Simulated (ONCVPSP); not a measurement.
# Pseudopotential generation for O: ONCV, LDA (Perdew-Wang 92)

Aim: build the potential from the settings below, then test how well it stands in for the atom: other configurations, scattering, ghost states and the plane-wave cutoff that it needs.

The numbers are computed with ONCVPSP 4.0.1.1 (patched build) (LDA (Perdew-Wang 92), scalar-relativistic, spin-unpolarised reference atom).

**1. The atom and the settings**

The settings as typed:

```
element                 : oxygen (O, Z = 8)
type                    : optimised norm-conserving Vanderbilt (ONCV)
frozen core             : [He]
valence charge          : 6
reference configuration : 2s2 2p4
partial waves           : 2s: rc 0.80 bohr, ncon 4, nbas 7, qcut 7.4 1/bohr, 2 projectors, debl 3.8 Ha; 2p: rc 2.10 bohr, ncon 3, nbas 6, qcut 8.1 1/bohr, 1 projector; d scattering state at 0.06 Ha: rc 2.20 bohr, ncon 4, nbas 9, qcut 4.9 1/bohr, 2 projectors, debl 2.6 Ha
local potential         : polynomial inside 0.65 bohr (lpopt 2, dvloc0 4 Ha)
core correction         : not asked for
```

The nodes and maxima of the atom's own shells, from an earlier all-electron run, set the scale for the radii.

All-electron outer shells of the reference configuration (LDA (PZ), scalar-relativistic, ld1.x):

| shell | level (eV) | outermost node (bohr) | outermost maximum (bohr) |
| --- | --- | --- | --- |
| 1s | -510.89 | – | 0.13 |
| 2s | -23.75 | 0.28 | 0.88 |
| 2p | -9.20 | – | 0.82 |

**2. The generation run**

Contents of O.dat:

```
# ATOM AND REFERENCE CONFIGURATION
# atsym  z   nc   nv     iexc    psfile
  O 8.00    1    2  -001012      upf
#
#   n    l    f
    1    0    2.00
    2    0    2.00
    2    1    4.00
#
# PSEUDOPOTENTIAL AND OPTIMIZATION
# lmax
    2
#
#   l,   rc,      ep,       ncon, nbas, qcut
    0    0.80    0.00    4    7    7.40
    1    2.10    0.00    3    6    8.10
    2    2.20    0.06    4    9    4.90
#
# LOCAL POTENTIAL
# lloc, lpopt,  rc(5),   dvloc0
    4    2    0.65    4.00
#
# VANDERBILT-KLEINMAN-BYLANDER PROJECTORs
# l, nproj, debl
    0    2    3.80
    1    1    4.00
    2    2    2.60
#
# MODEL CORE CHARGE
# icmod, fcfact, rcfact
    0    0.00    0.00
#
# LOG DERIVATIVE ANALYSIS
# epsh1, epsh2, depsh
   -2.00    5.00    0.02
#
# OUTPUT GRID
# rlmax, drl
    6.00    0.01
#
# TEST CONFIGURATIONS
# ncnf
    4
# nvcnf
#   n    l    f
    2
    2    0    2.00
    2    1    3.00
#
    2
    2    0    2.00
    2    1    2.00
#
    2
    2    0    2.00
    2    1    1.00
#
    2
    2    0    0.00
    2    1    6.00
#
```

On the command line:

```bash
$ oncvpsp.x < O.dat > O.out
```

The output, O.out (without the consistency checks and plot data):

```text
ONCVPSP  (Optimized Norm-Conservinng Vanderbilt PSeudopotential)
scalar-relativistic version 4.0.1.1, modified

#   n    l    f        energy (Ha)
    1    0    2.00    -1.8774045E+01
    2    0    2.00    -8.7292515E-01
    2    1    4.00    -3.3800406E-01

Reference configufation results
  iterations    24
  all-electron total energy (Ha)   -7.45263262D+01

Begin loop to  construct optimized pseudo wave functions
and semi-local pseudopoentials for all angular momenta

   Wellstate for l =  0  n =  4
     eigenvalue =   2.9271
     asymptotic potential =   3.4271
     half-point radius =  2.6700

Calculating optimized projector #   1

 for l=   0

    Fraction of norm inside rc  0.273480
    Optimizing pswf for qcut=   7.40 a_B^-1,  ecut=  27.39 Ha
    Residual kinetic energy error=  7.82D-03 Ha

    Energy error per electron        Cutoff
         Ha          eV             Ha
         0.01000     0.27211       25.88
         0.00100     0.02721      116.01
         0.00010     0.00272      176.15
         0.00001     0.00027      204.87

Calculating optimized projector #   2

 for l=   0

    Fraction of norm inside rc  0.055839
    Optimizing pswf for qcut=   7.40 a_B^-1,  ecut=  27.39 Ha
    Residual kinetic energy error=  4.47D-03 Ha

    Energy error per electron        Cutoff
         Ha          eV             Ha
         0.01000     0.27211       22.17
         0.00100     0.02721       50.57
         0.00010     0.00272      219.82
         0.00001     0.00027      275.84

Calculating optimized projector #   1

 for l=   1

    Fraction of norm inside rc  0.879547
    Optimizing pswf for qcut=   8.10 a_B^-1,  ecut=  32.78 Ha
    Residual kinetic energy error=  5.40D-08 Ha

    Energy error per electron        Cutoff
         Ha          eV             Ha
         0.01000     0.27211       13.84
         0.00100     0.02721       17.72
         0.00010     0.00272       20.78
         0.00001     0.00027       23.08

   Wellstate for l =  2  n =  3
     eigenvalue =   0.0600
     asymptotic potential =   0.5600
     half-point radius = 32.0707

   Wellstate for l =  2  n =  5
     eigenvalue =   2.6600
     asymptotic potential =   3.1600
     half-point radius =  4.1506

Calculating optimized projector #   1

 for l=   2

    Fraction of norm inside rc  0.000267
    Optimizing pswf for qcut=   4.89 a_B^-1,  ecut=  11.97 Ha
    Residual kinetic energy error=  5.55D-09 Ha

    Energy error per electron        Cutoff
         Ha          eV             Ha
         0.01000     0.27211        0.03
         0.00100     0.02721        0.19
         0.00010     0.00272        0.64
         0.00001     0.00027        2.40

Calculating optimized projector #   2

 for l=   2

    Fraction of norm inside rc  0.202769
    Optimizing pswf for qcut=   4.89 a_B^-1,  ecut=  11.97 Ha
    Residual kinetic energy error=  1.74D-03 Ha

    Energy error per electron        Cutoff
         Ha          eV             Ha
         0.01000     0.27211        9.19
         0.00100     0.02721       12.92
         0.00010     0.00272       49.06
         0.00001     0.00027       78.36

Construct Vanderbilt / Kleinmman-Bylander projectors

B matrix Hermiticity error, ll=   0
   1   2   -2.1598E-04

  Orthonormal projector coefficients  1.4733E+01  4.0842E+00

B matrix Hermiticity error, ll=   2
   1   2   -1.1303E-06

  Orthonormal projector coefficients -9.2236E+00 -1.0287E+00

Pseudoatom total energy  -15.290407

Diagnostic tests using Vanderbilt-Kleinman-Bylander pseudopotentials
  1 or more projectors used as specified by nproj input data

   l    rcore       rmatch      e in        delta e   norm test  slope test

   0   0.8037126   0.8281151  -0.8729252  -0.0000169   1.0000516   0.9999515
   0   0.8037126   0.8281151   2.9270748   0.0000408   1.0002759   1.0002759

   1   2.1055991   2.1695296  -0.3380041  -0.0000009   0.9999978   1.0000003

   2   2.2088160   2.2758804   0.0600000   0.0000013   1.0000309   1.0000309
   2   2.2088160   2.2758804   2.6600000  -0.0004358   1.0598076   1.0598076

 Testing for bound ghosts
   n   l    E NL Schr. Eq   E Basis Diag.   E Cutoff

   1   0       -0.872942       -0.786538    288.47

   2   1       -0.338005       -0.336638     22.41

 Testing for highly-localized positive-energy ghosts
       l    <radius>/rc     E Basis Diag.   E Cutoff

       2        0.340039        2.677292     90.04  WARNING - GHOST(+)

Test configuration 0

   n   l     f        eae           eps        diff
   1   0  2.0000  -18.77404474
   2   0  2.0000   -0.87292515   -0.87294204   -1.69D-05
   2   1  4.0000   -0.33800406   -0.33800499   -9.33D-07

    Total energies and differences
      AE_ref= -7.45263262D+01  AE_tst= -7.45263262D+01  dif=  0.00D+00
      PS_ref= -1.52904073D+01  PS_tst= -1.52904073D+01  dif=  5.33D-15
      PSP excitation error= -5.33D-15

Test configuration 1

   n   l     f        eae           eps        diff
   1   0  2.0000  -19.46682094
   2   0  2.0000   -1.44792827   -1.44811660   -1.88D-04
   2   1  3.0000   -0.90366975   -0.89442759    9.24D-03

    Total energies and differences
      AE_ref= -7.45263262D+01  AE_tst= -7.39168521D+01  dif=  6.09D-01
      PS_ref= -1.52904073D+01  PS_tst= -1.46841197D+01  dif=  6.06D-01
      PSP excitation error=  3.19D-03

Test configuration 2

   n   l     f        eae           eps        diff
   1   0  2.0000  -20.35414580
   2   0  2.0000   -2.13229951   -2.12004787    1.23D-02
   2   1  2.0000   -1.59331328   -1.55079078    4.25D-02

    Total energies and differences
      AE_ref= -7.45263262D+01  AE_tst= -7.26779270D+01  dif=  1.85D+00
      PS_ref= -1.52904073D+01  PS_tst= -1.34684529D+01  dif=  1.82D+00
      PSP excitation error=  2.64D-02

Test configuration 3

   n   l     f        eae           eps        diff
   1   0  2.0000  -21.42043782
   2   0  2.0000   -2.90719435   -2.86082864    4.64D-02
   2   1  1.0000   -2.39037665   -2.27777434    1.13D-01

    Total energies and differences
      AE_ref= -7.45263262D+01  AE_tst= -7.06945413D+01  dif=  3.83D+00
      PS_ref= -1.52904073D+01  PS_tst= -1.15590560D+01  dif=  3.73D+00
      PSP excitation error=  1.00D-01

Test configuration 4

   n   l     f        eae           eps        diff
   1   0  2.0000  -18.81777368
   2   1  6.0000   -0.36650064   -0.37564966   -9.15D-03

    Total energies and differences
      AE_ref= -7.45263262D+01  AE_tst= -7.34521217D+01  dif=  1.07D+00
      PS_ref= -1.52904073D+01  PS_tst= -1.42157807D+01  dif=  1.07D+00
      PSP excitation error= -4.22D-04
```

It took 3.4 s on 1 thread of Neoverse-N1, shared host.

All-electron and pseudo partial waves u(r) = r·R(r), from the program's wave files:

| r (bohr) | 2p AE | 2p PS |
| --- | --- | --- |
| 0.110 | 0.1211 | 0.0364 |
| 0.220 | 0.3307 | 0.1390 |
| 0.330 | 0.5230 | 0.2894 |
| 0.440 | 0.6687 | 0.4621 |
| 0.550 | 0.7656 | 0.6299 |
| 0.660 | 0.8205 | 0.7696 |
| 0.770 | 0.8426 | 0.8663 |
| 0.880 | 0.8407 | 0.9146 |
| 0.990 | 0.8220 | 0.9183 |
| 1.100 | 0.7922 | 0.8875 |
| 1.210 | 0.7555 | 0.8347 |
| 1.320 | 0.7148 | 0.7718 |
| 1.430 | 0.6722 | 0.7080 |
| 1.540 | 0.6293 | 0.6486 |
| 1.650 | 0.5870 | 0.5956 |
| 1.760 | 0.5459 | 0.5489 |
| 1.870 | 0.5065 | 0.5072 |
| 1.980 | 0.4690 | 0.4691 |
| 2.090 | 0.4336 | 0.4336 |
| 2.200 | 0.4003 | 0.4003 |
| 2.310 | 0.3691 | 0.3691 |
| 2.420 | 0.3400 | 0.3400 |
| 2.530 | 0.3130 | 0.3130 |
| 2.640 | 0.2878 | 0.2878 |
| 2.750 | 0.2645 | 0.2645 |
| 2.860 | 0.2429 | 0.2429 |

**3. Transferability, from the output's test configurations**

Energies count from the reference configuration 2s2 2p4; the error is all-electron less pseudo.

| valence configuration | charge | ΔE all-electron (eV) | error AE − PS (meV) |
| --- | --- | --- | --- |
| 2s2 2p3 | +1 | 16.585 | +87 |
| 2s2 2p2 | +2 | 50.296 | +718 |
| 2s2 2p1 | +3 | 104.256 | +2721 |
| 2s0 2p6 | 0 | 29.231 | -11 |

**4. Logarithmic derivatives**

Taken from the files of the generation run. The phase is arctan(r·R′/R) of the radial function R, unwrapped, with energies in Ha. A pole is an energy at which the radial function vanishes at the test radius. The pseudo phase is shifted by a multiple of π to meet the all-electron one at the reference energy. Levels narrower than the energy grid can be missing from the poles. The last column is the largest difference on the grid between −0.5 and +0.5 Ha.

| channel | radius (bohr) | reference (Ha) | poles AE | poles PS | window around the reference with phases within 0.05 rad (Ha) | largest difference near zero (rad) |
| --- | --- | --- | --- | --- | --- | --- |
| s | 0.81 | -0.87 | none | none | the whole range | 0.000 |
| p | 2.13 | -0.34 | -0.13, 3.21 | -0.13, 3.90 | below 0.5 | 0.034 |
| d | 2.24 | 0.06 | 2.18 | 2.16, 2.68 | below 2.7 | 0.001 |

Phases (rad) along the scan:

| E (Ha) | p AE | p PS | s AE | s PS |
| --- | --- | --- | --- | --- |
| -1.98 | 1.248 | 1.249 | -0.298 | -0.298 |
| -1.62 | 1.194 | 1.196 | -0.436 | -0.436 |
| -1.26 | 1.100 | 1.103 | -0.564 | -0.564 |
| -0.90 | 0.876 | 0.882 | -0.680 | -0.680 |
| -0.54 | -0.228 | -0.219 | -0.784 | -0.784 |
| -0.18 | -1.507 | -1.505 | -0.874 | -0.874 |
| 0.18 | -1.840 | -1.822 | -0.953 | -0.953 |
| 0.54 | -2.166 | -2.099 | -1.022 | -1.022 |
| 0.90 | -2.889 | -2.625 | -1.082 | -1.082 |
| 1.26 | -3.878 | -3.567 | -1.135 | -1.135 |
| 1.62 | -4.299 | -4.141 | -1.181 | -1.181 |
| 1.98 | -4.476 | -4.378 | -1.222 | -1.222 |
| 2.34 | -4.575 | -4.499 | -1.258 | -1.258 |
| 2.70 | -4.641 | -4.574 | -1.291 | -1.291 |
| 3.06 | -4.692 | -4.626 | -1.320 | -1.320 |
| 3.42 | -4.738 | -4.667 | -1.347 | -1.347 |
| 3.78 | -4.785 | -4.701 | -1.371 | -1.371 |
| 4.14 | -4.839 | -4.733 | -1.394 | -1.394 |
| 4.50 | -4.916 | -4.764 | -1.414 | -1.414 |
| 4.86 | -5.052 | -4.798 | -1.433 | -1.433 |

**5. Convergence and ghost test**

From the same output: the cutoffs (Ha) at which the residual kinetic energy of the hardest occupied pseudo-wave falls to 1 and 0.1 mHa per electron are 116 Ha and 176 Ha.

The program's own ghost test: no bound ghost flagged; GHOST(+) flagged for d at 72.9 eV.

Cutoff (Ha) at which the first wave of each channel reaches a given error (Ha per electron):

| error | s | p | d |
| --- | --- | --- | --- |
| 1.0e-02 | 25.9 | 13.8 | 0.0 |
| 3.2e-03 | 37.0 | 15.9 | 0.1 |
| 1.0e-03 | 116.0 | 17.7 | 0.2 |
| 3.2e-04 | 155.6 | 19.2 | 0.4 |
| 1.0e-04 | 176.2 | 20.8 | 0.6 |
| 3.2e-05 | 191.6 | 22.0 | 1.2 |
| 1.0e-05 | 204.9 | 23.1 | 2.4 |

**6. Results**

| quantity | value |
| --- | --- |
| cutoffs for 1 and 0.1 mHa per electron, occupied waves | 116 Ha and 176 Ha |
| bound ghosts | none found |
| GHOST(+) flags | d at 73 eV |
| largest test error (AE − PS) | +2721 meV, for 2s2 2p1 |
| largest phase difference near zero energy, channels read | 0.034 rad |

What this shows: By total energies transferability is poor: the largest error is 2721 meV on 104.3 eV, for 2s2 2p1. That test lies far up in energy; among those under 40 eV, nearer to bonding, the largest error is 87 meV. By its cutoff, 116 Ha for the looser tolerance, it is very hard. At the looser tolerance the 2s wave is the slowest; 2p needs 18 Ha. No bound ghost shows below the valence levels. The program also flags highly localised states, GHOST(+) (d). These are tests on the free atom; a crystal test is still owed.
